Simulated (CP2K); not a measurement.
# A workflow on C6H14O2 (SMILES CCOCCOCC), part 2 of 3

CP2K 2026.2. The steps go on from the part before.

## 3. The doublet anion: energy and forces at PM6 (run 2)

File molecule.inp:

```
&GLOBAL
 PROJECT_NAME molecule
 RUN_TYPE ENERGY_FORCE
 PRINT_LEVEL MEDIUM
&END

&FORCE_EVAL
 METHOD QS
 &DFT
  CHARGE -1
  MULTIPLICITY 2
  SPIN_POLARIZED T
  &QS
   METHOD PM6
   EPS_DEFAULT 1.0E-10
   &SE
    &COULOMB
     CUTOFF [angstrom] 50
     RC_RANGE [angstrom] 0
    &END
    &EXCHANGE
     CUTOFF [angstrom] 50
     RC_RANGE [angstrom] 0
    &END
   &END
  &END
  &POISSON
   PERIODIC NONE
   POISSON_SOLVER ANALYTIC
  &END
  # SCF settings
  &SCF
   SCF_GUESS ATOMIC
   EPS_SCF 1.0E-06
   MAX_SCF 50
   &OT
    MINIMIZER CG
    PRECONDITIONER FULL_ALL
   &END
   &OUTER_SCF
    EPS_SCF 1.0E-06
    MAX_SCF 10
   &END
  &END
  &PRINT
   &MOMENTS
    PERIODIC F
    REFERENCE COM
    MAX_MOMENT 1
   &END
   &MO_CUBES
    NLUMO 3
    NHOMO -1
    WRITE_CUBE F
   &END
   &HIRSHFELD OFF
   &END
  &END
 &END
 &SUBSYS
  # vacuum box
  &CELL
   ABC 12.8 12.1 15.3
   PERIODIC NONE
  &END
  &COORD
   C      7.496146     4.805367     5.067406
   C      6.710520     6.095770     4.891513
   O      6.387670     6.708888     6.153431
   C      5.405219     6.000768     6.949200
   C      5.053239     6.986909     8.067320
   O      5.748797     6.660747     9.278769
   C      7.160716     7.017810     9.267374
   C      7.736411     6.285317    10.465715
   H      7.965010     4.491021     4.128479
   H      8.293939     4.934585     5.810610
   H      6.864464     3.980256     5.413458
   H      5.786795     5.944226     4.306784
   H      7.321369     6.892449     4.422993
   H      4.535108     5.745238     6.324216
   H      5.866466     5.081640     7.351205
   H      3.995950     6.896111     8.378563
   H      5.270221     8.027136     7.760580
   H      7.614193     6.701445     8.310117
   H      7.228777     8.114604     9.366341
   H      7.208991     6.566116    11.387267
   H      8.800066     6.506983    10.597924
   H      7.619793     5.199418    10.358437
  &END
  &TOPOLOGY
   &CENTER_COORDINATES
   &END
  &END
 &END
 &PRINT
  &FORCES ON
  &END
 &END
&END
```

Started as:

```console
$ OMP_NUM_THREADS=1 cp2k.psmp molecule.inp > molecule.out
```

Output, cut to the lines that bear on the results:

```text
CP2K| version string:                                       CP2K version 2026.2
[...]
 GLOBAL| Method name                                                        CP2K
[...]
 GLOBAL| Run type                                                   ENERGY_FORCE
[...]
                             - Atoms:                                         22
[...]
                             - Spherical basis functions:                     46
[...]
 Number of electrons:                                                         26
[...]
  *** SCF run converged in    10 steps ***
  Core-core repulsion energy [eV]:                           5671.21362698831217
  Core Hamiltonian energy [eV]:                             -2469.28330365898955
  Two-electron integral energy [eV]:                        -9417.93134958455266
  Electronic energy [eV]:                                   -7178.24897845126543
  Total energy [eV]:                                        -1507.03535146295394
  Atomic reference energy [eV]:                              1504.18070939857489
  Heat of formation [kcal/mol]:                               -65.82961508423344
[...]
 ENERGY| Total FORCE_EVAL ( QS ) energy [hartree]            -55.382532524771108
[...]
```

Run time: 2.7 s. Hardware: 1 thread of Intel Xeon 6975P-C (Granite Rapids), shared host; peak memory 0.19 GiB.

(Part 2 of 3 ends here.)
